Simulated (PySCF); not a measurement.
# C2H6FPSi (SMILES F/C=C\[SiH2]P): CIS/def2-SVP (spin of roots singlet)

Wanted: the excited states of C2H6FPSi. Input form: a Python script.

The results are computed with PySCF 2.14.0.

3 further runs of the same task are left out: 3 set aside as unsound or not needed.

### Step 1. The system as given

C2H6FPSi: 11 atoms, total charge 0, spin state singlet. As SMILES, `F/C=C\[SiH2]P`. The coordinates come from a GFN2-xTB relaxation. This is one conformer, not always the lowest.

Bond lengths: F1–C2 1.346 Å, C2–C3 1.320 Å, C3–Si4 1.893 Å, Si4–P5 2.246 Å, C2–H6 1.082 Å, C3–H7 1.079 Å, Si4–H8 1.466 Å, Si4–H9 1.464 Å, P5–H10 1.386 Å, P5–H11 1.382 Å. Some angles: F1–C2–C3 121.4°, C2–C3–Si4 123.3°, C3–Si4–P5 112.6°, F1–C2–H6 111.0°, C3–C2–H6 127.5°, C2–C3–H7 116.7°, Si4–C3–H7 120.0°, C3–Si4–H8 107.0°, C3–Si4–H9 109.5°, P5–Si4–H8 108.2°.

### Step 2. The vertical excitations at CIS/def2-SVP (spin of roots singlet)

The input, mol.xyz:

```xyz
11

F     -1.228120     1.695750     0.384030
C     -0.015200     1.526720     0.942690
C      0.581470     0.349490     0.948750
Si    -0.173300    -1.201590     0.168510
P     -0.292860    -1.069720    -2.070130
H      0.357450     2.457100     1.351520
H      1.555730     0.301740     1.409470
H      0.702980    -2.324420     0.514900
H     -1.531840    -1.393280     0.678030
H      0.961360    -0.504970    -2.238370
H     -0.917680     0.163180    -2.089400
```

The input, calc.py:

```python
# F/C=C\[SiH2]P
from pyscf import gto, tdscf

mol = gto.Mole()
mol.atom = 'mol.xyz'
mol.max_memory = 1860
mol.basis = 'def2-svp'
mol.verbose = 3
mol.build()

mf = mol.RHF()
mf.conv_tol = 1e-10
mf.kernel()
if not mf.converged:
    mf = mf.newton().run(mf.mo_coeff, mf.mo_occ)

etot = mf.e_tot
print('E = %.10f Eh' % etot)

td = tdscf.TDA(mf)
td.nstates = 3
td.kernel()
td.analyze()
roots = td.e * 27.211386
osc = td.oscillator_strength()
print('state   eV      nm      f')
for i, (w, f) in enumerate(zip(roots, osc), 1):
    print('%3d %9.4f %8.1f %9.5f' % (i, w, 1239.842 / w, f))
```

Started as:

```bash
OMP_NUM_THREADS=1 python calc.py
```

The program printed:

```text
converged SCF energy = -807.976268009836
E = -807.9762680098 Eh
Excitation energies (eV)
[7.41431122 7.49282742 8.18880529]

** Singlet excitation energies and oscillator strengths **
state   eV      nm      f
  1    7.4143    167.2   0.25958
  2    7.4928    165.5   0.27060
  3    8.1888    151.4   0.14865
```

Run time: 26 s. Hardware: 1 thread of Arm Neoverse V1, shared host; peak memory 0.28 GiB.

The roots found:

```
excited state  energy (eV)  strength
            1        7.414    0.2596
            2        7.493    0.2706
            3        8.189    0.1487
```

### Step 3. Results

At CIS/def2-SVP (spin of roots singlet):

```
                             quantity          value
    ground-state or mean-field energy  -807.97627 Eh
 dipole moment (Hartree–Fock density)         2.49 D
  HOMO energy (Hartree–Fock orbitals)       -9.61 eV
  LUMO energy (Hartree–Fock orbitals)        3.24 eV
HOMO–LUMO gap (Hartree–Fock orbitals)       12.84 eV
     lowest singlet excitation energy        7.41 eV
```

**Reading.** The brightest of the 3 transitions from the ground state lies at 7.49 eV (165 nm, f = 0.271); the lowest, at 7.41 eV, has f = 0.260. The basis has no diffuse functions, so Rydberg states are missing or pushed up, and the true lowest state may lie lower.
